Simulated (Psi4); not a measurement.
# DSD-PBEP86/def2-SVP (core potential, density fitting for correlation) run of SnGeH6 (SMILES [GeH3][SnH3])

Aim: the energy change on altering one bond length of SnGeH6 at DSD-PBEP86/def2-SVP (core potential, density fitting for correlation), from 2 runs. 

The calculation is run with Psi4 1.11.

6 further runs of the same task are left out: 3 that didn't finish, 3 set aside as unsound or not needed. Runs told in other sessions of the task aren't counted.

## Step 1: The structure to begin with

The species is SnGeH6 (8 atoms), meant as a singlet with charge 0. As SMILES, `[GeH3][SnH3]`. The coordinates come from a PBE0-D4/def2-TZVP relaxation.

Bond lengths: Ge1–Sn2 2.595 Å, Ge1–H3 1.538 Å, Ge1–H4 1.538 Å, Ge1–H5 1.538 Å, Sn2–H6 1.707 Å, Sn2–H7 1.707 Å, Sn2–H8 1.707 Å. Some angles: Ge1–Sn2–H6 110.4°, Ge1–Sn2–H7 110.5°, Ge1–Sn2–H8 110.4°, Sn2–Ge1–H3 110.4°, Sn2–Ge1–H4 110.4°, Sn2–Ge1–H5 110.4°, H6–Sn2–H7 108.5°, H6–Sn2–H8 108.5°, H7–Sn2–H8 108.5°, H3–Ge1–H4 108.5°.

## Step 2: The energy at DSD-PBEP86/def2-SVP (core potential, density fitting for correlation)

Contents of job.json:

```json
{
  "schema_name": "qcschema_input",
  "schema_version": 1,
  "molecule": {
    "schema_name": "qcschema_molecule",
    "schema_version": 2,
    "symbols": ["Ge", "Sn", "H", "H", "H", "H", "H", "H"],
    "geometry": [-1.42504247, 0.54008373, -1.96777181, 1.42012918, -0.54858749, 1.87517523, -3.45971059, 2.47043896, -1.20847986, -2.74652795, -1.84928599, -2.96120084, 0.16535104, 1.67524221, -4.11828014, -0.35451262, -1.76273653, 4.28060762, 3.64906115, -2.72914247, 1.04653033, 2.92510707, 2.09589524, 2.94816173],
    "molecular_charge": 0,
    "molecular_multiplicity": 1,
    "fix_symmetry": "c1"
  },
  "driver": "energy",
  "model": {
    "method": "dsd-pbep86",
    "basis": "def2-SVP"
  },
  "keywords": {
    "puream": true,
    "e_convergence": 1e-09,
    "d_convergence": 1e-08,
    "scf_type": "pk",
    "dft_radial_points": 99,
    "dft_spherical_points": 590,
    "num_frozen_docc": 13
  }
}
```

On the command line:

```bash
psi4 --qcschema job.json -n 1 --memory 2200MB
```

stdout:

```text
[...]
    !!!  WARNING: ECP capability is in beta. Please check occupations closely.  !!!
[...]
  Running in c1 symmetry.
[...]
  Nuclear repulsion =  223.743527044746543
[...]
  Multiplicity = 1
[...]
  Nalpha       = 30
  Nbeta        = 30
[...]
    Number of basis functions: 88
[...]
   @RKS iter   1: -2291.78399942157603   -3.84157e+00   2.54497e-02 ADIIS/DIIS
[...]
   @RKS iter  10: -2293.11880960816461   -2.36469e-11   9.11184e-09 DIIS
[...]
    Orbital Energies [Eh]
    ---------------------
    Doubly Occupied:
       1A   -402.929709     2A    -51.303989     3A    -45.548940
       4A    -45.548459     5A    -45.548459     6A     -6.852153
       7A     -5.598402     8A     -4.896364     9A     -4.895676
      10A     -4.895676    11A     -3.840752    12A     -3.840237
      13A     -3.840236    14A     -1.489492    15A     -1.489492
      16A     -1.488633    17A     -1.486387    18A     -1.486387
      19A     -1.220110    20A     -1.220109    21A     -1.218160
      22A     -1.214433    23A     -1.214432    24A     -0.686640
      25A     -0.603448    26A     -0.438127    27A     -0.438120
      28A     -0.402956    29A     -0.402943    30A     -0.348480
[...]
  @RKS Final Energy: -2293.11880960816461
   => Energetics <=
    Nuclear Repulsion Energy =            223.7435270447465427
    One-Electron Energy =               -3721.1311677188191425
    Two-Electron Energy =                1232.5462169688505583
    DFT Exchange-Correlation Energy =     -28.2773859029427079
    Empirical Dispersion Energy =           0.0000000000000000
    VV10 Nonlocal Energy =                  0.0000000000000000
    Total Energy =                      -2293.1188096081646108
[...]
 Multipole Moments:
 ------------------------------------------------------------------------------------
     Multipole            Electronic (a.u.)      Nuclear  (a.u.)        Total (a.u.)
 ------------------------------------------------------------------------------------
 L = 1.  Multiply by 2.5417464519 to convert [e a0] to [Debye]
 Dipole X            :         33.7062246          -33.7272120           -0.0209874
 Dipole Y            :        -12.8972418           12.9052945            0.0080527
 Dipole Z            :         45.5234715          -45.5524115           -0.0289400
 Magnitude           :                                                    0.0366448
[...]
```

The result, in JSON:

```text
{
 "driver": "energy",
 "model": {
  "method": "dsd-pbep86",
  "basis": "def2-SVP"
 },
 "success": true,
 "return_result": -2293.3110512471594,
 "properties": {
  "calcinfo_nbasis": 88,
  "calcinfo_nmo": 88,
  "calcinfo_nalpha": 30,
  "calcinfo_nbeta": 30,
  "calcinfo_natom": 8,
  "nuclear_repulsion_energy": 223.74352704474654,
  "return_energy": -2293.3110512471594,
  "scf_one_electron_energy": -3721.131167718819,
  "scf_two_electron_energy": 1232.5462169688506,
  "scf_xc_energy": -28.277385902942708,
  "scf_dipole_moment": [-0.020987406021163224, 0.0080526915196657, -0.028940007970490456],
  "scf_total_energy": -2293.1188096081646,
  "scf_iterations": 10
 }
}
```

It took 8.4 s on 1 thread of Intel Xeon 6975P-C (Granite Rapids), shared host; peak memory 1.2 GiB.

## Step 3: The distorted shape

Contents of input.in:

```
memory 2.2 GB

molecule {
  0 1
  Ge
  Sn 1 R2
  H 1 R3 2 A3
  H 1 R4 3 A4 2 D4
  H 1 R5 4 A5 3 D5
  H 2 R6 1 A6 4 D6
  H 2 R7 6 A7 1 D7
  H 2 R8 7 A8 6 D8

  R2 = 2.595044
  R3 = 1.537592
  A3 = 110.42485
  R4 = 1.537559
  A4 = 108.49291
  D4 = 121.16591
  R5 = 1.9989
  A5 = 108.49129
  D5 = -117.67577
  R6 = 1.707334
  A6 = 110.40578
  D6 = -60.94657
  R7 = 1.707334
  A7 = 108.48995
  D7 = -121.17789
  R8 = 1.707328
  A8 = 108.48876
  D8 = 117.66768
  symmetry c1
}

set globals {
  basis                def2-SVP
  puream               true
  e_convergence        1e-09
  d_convergence        1e-08
  scf_type             pk
  dft_radial_points    99
  dft_spherical_points 590
  num_frozen_docc      13
}

e_tot, wfn = energy("dsd-pbep86", return_wfn=True)
print_variables()
```

On the command line:

```bash
psi4 input.in input.out -n 1
```

input.out:

```text
[...]
    !!!  WARNING: ECP capability is in beta. Please check occupations closely.  !!!
[...]
  Running in c1 symmetry.
[...]
  Nuclear repulsion =  220.817838653096601
[...]
  Multiplicity = 1
[...]
  Nalpha       = 30
  Nbeta        = 30
[...]
    Number of basis functions: 88
[...]
   @RKS iter   1: -2291.63585550525477   -3.93172e+00   2.56559e-02 DIIS/ADIIS
[...]
   @RKS iter  11: -2293.07989620007402   -4.54747e-13   2.57208e-09 DIIS
[...]
    Orbital Energies [Eh]
    ---------------------
    Doubly Occupied:
       1A   -402.947051     2A    -51.319999     3A    -45.565264
       4A    -45.564586     5A    -45.564240     6A     -6.867753
       7A     -5.603934     8A     -4.912190     9A     -4.911049
      10A     -4.910628    11A     -3.846507    12A     -3.845687
      13A     -3.845643    14A     -1.504602    15A     -1.504299
      16A     -1.503751    17A     -1.501921    18A     -1.501196
      19A     -1.225564    20A     -1.225539    21A     -1.223943
      22A     -1.219989    23A     -1.219882    24A     -0.679125
      25A     -0.602248    26A     -0.444941    27A     -0.416817
      28A     -0.407033    29A     -0.383499    30A     -0.347570
[...]
  @RKS Final Energy: -2293.07989620007402
   => Energetics <=
    Nuclear Repulsion Energy =            220.8178386530966009
    One-Electron Energy =               -3714.7599144313894612
    Two-Electron Energy =                1229.1163318303899814
    DFT Exchange-Correlation Energy =     -28.2541522521710107
    Empirical Dispersion Energy =           0.0000000000000000
    VV10 Nonlocal Energy =                  0.0000000000000000
    Total Energy =                      -2293.0798962000740175
[...]
 Multipole Moments:
 ------------------------------------------------------------------------------------
     Multipole            Electronic (a.u.)      Nuclear  (a.u.)        Total (a.u.)
 ------------------------------------------------------------------------------------
 L = 1.  Multiply by 2.5417464519 to convert [e a0] to [Debye]
 Dipole X            :         -0.7549520            0.4927829           -0.2621691
 Dipole Y            :          0.4345121           -0.2833376            0.1511744
 Dipole Z            :         58.5006542          -58.3422734            0.1583808
 Magnitude           :                                                    0.3415711
[...]
```

It took 9 s on 1 thread of Intel Xeon 6975P-C (Granite Rapids), shared host; peak memory 1.2 GiB.

## Step 4: Results

Level: DSD-PBEP86/def2-SVP (core potential, density fitting for correlation), 13 core orbitals frozen.

```
                                                          quantity           value
                                         first shape: total energy  -2293.31105 Eh
                    first shape: HOMO energy (SCF part's orbitals)        -9.48 eV
                    first shape: LUMO energy (SCF part's orbitals)         2.02 eV
                  first shape: HOMO–LUMO gap (SCF part's orbitals)        11.51 eV
                                     distorted shape: total energy  -2293.27281 Eh
                distorted shape: HOMO energy (SCF part's orbitals)        -9.46 eV
                distorted shape: LUMO energy (SCF part's orbitals)         0.96 eV
              distorted shape: HOMO–LUMO gap (SCF part's orbitals)        10.41 eV
energy change with the Ge1–H5 bond stretched from 1.538 to 1.999 Å        1.041 eV
```

With the Ge1–H5 bond stretched from 1.538 to 1.999 Å the energy rises by 1.04 eV (24 kcal/mol). The first shape isn't relaxed at this level, so the change isn't measured from a minimum.
